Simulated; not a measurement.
# ZnO3: one candidate of a structure search, part 4 of 4

Aim: relax a trial structure of ZnO3 and see where it ends.

DFT PBE, scalar-relativistic, plane waves, PAW. Earlier steps stand in the parts before.

**6. The same system, input altered**

The input, input.yaml:

```yaml
crystal:
  lattice:
    - [3.2316426778, 0.0, 0.0]
    - [0.0, 3.9762149981, 0.0]
    - [0.0, 0.0, 28.48847896]
  atoms:
    - { symbol: Zn, position: [0.0, 0.0, 0.2983662277], spin: 0.24 }
    - { symbol: O, position: [0.5, 0.0, 0.3392056287], spin: 1.26 }
    - { symbol: O, position: [0.5, 0.0, 0.2575268267], spin: 1.26 }
    - { symbol: O, position: [0.0, 0.5, 0.2983662277], spin: 1.22 }
  periodic: [true, true, false]
basis:
  ecutwfc: 420
kpoints:
  mp_grid: { grid: [14, 12, 1] }
hamiltonian:
  xc: b3-lyp
scf:
  occupations: { method: gaussian, width: 0.1 }
  max_iter: 80
output:
  forces: true
  eigenvalues: true
  stress: true
magnetization:
  spin_polarized: true
```

Launch:

```bash
dft run input.yaml --threads 1 --pin off --max-ram 2048MiB --backend cpu --events-out ev --progress --plain --runs-dir out
```

The log of the run:

```text
Error: YAML parse error: error: line 17 column 7: hamiltonian.xc: unknown variant `b3-lyp`, expected one of `lda`, `lda-pw`, `pw92`, `pbe`, `pbesol`, `rpbe`, `revpbe`, `blyp`, `pbe0`, `revpbe0`, `b3lyp`, `b3lyp5`, `hse06`, `wpbeh`, `hiss`, `lc_wpbe`, `cam_b3lyp`, `hf`, `r2scan`, `r2scanh`, `r2scan0`, `r2scan50`
  --> <input>:17:7
   |
15 |   mp_grid: { grid: [14, 12, 1] }
16 | hamiltonian:
17 |   xc: b3-lyp
   |       ^ hamiltonian.xc: unknown variant `b3-lyp`, expected one of `lda`, `lda-pw`, `pw92`, `pbe`, `pbesol`, `rpbe`, `revpbe`, `blyp`, `pbe0`, `revpbe0`, `b3lyp`, `b3lyp5`, `hse06`, `wpbeh`, `hiss`, `lc_wpbe`, `cam_b3lyp`, `hf`, `r2scan`, `r2scanh`, `r2scan0`, `r2scan50`
18 | scf:
19 |   occupations: { method: gaussian, width: 0.1 }
   |
```

It took 0.02 s on 1 thread of Arm Neoverse V2, shared host; peak memory 0.022 GiB.

**7. What went wrong**

The run ended at the input check. The line that matters: «line 17 column 7: hamiltonian.xc: unknown variant `b3-lyp`, expected one of `lda`, `lda-pw`, `pw92`, `pbe`, `pbesol`, `rpbe`, `revpbe`, `blyp`, ...»

Look at the input: hamiltonian.xc is b3-lyp. The functional or method isn't one that the program knows by that name.

Remedy: set hamiltonian.xc to pbe. Any name on the list would pass the check; a listed functional of a like name need not be the same functional.

**8. Summary of results**

This closing draws on all 4 parts. Changes of volume or cell count from the first structure of part 1.

```
                                                              quantity                                value
                                symmetry at the end (tolerance 0.05 Å)            layer group pmmm (No. 37)
                                                          relaxed cell  a = 3.232 Å, b = 3.976 Å, γ = 90.0°
                                                                  area                         3.21 Å²/atom
                                    thickness between outermost nuclei                               2.33 Å
energy over the elements (uncorrected; H, N, O, F and Cl as molecules)                        +0.49 eV/atom
                                                       gap on the mesh                         none (metal)
                                                          total moment                         4.00 μB/cell
```

The layer group pmmm (No. 37) is kept, and the area per atom grows by 30.8 % from the first guess. The formation energy is positive, so the separate elements lie lower. No finished test with a distortion of lower symmetry is shown, so the end may be a saddle point. Other magnetic orders were not searched.
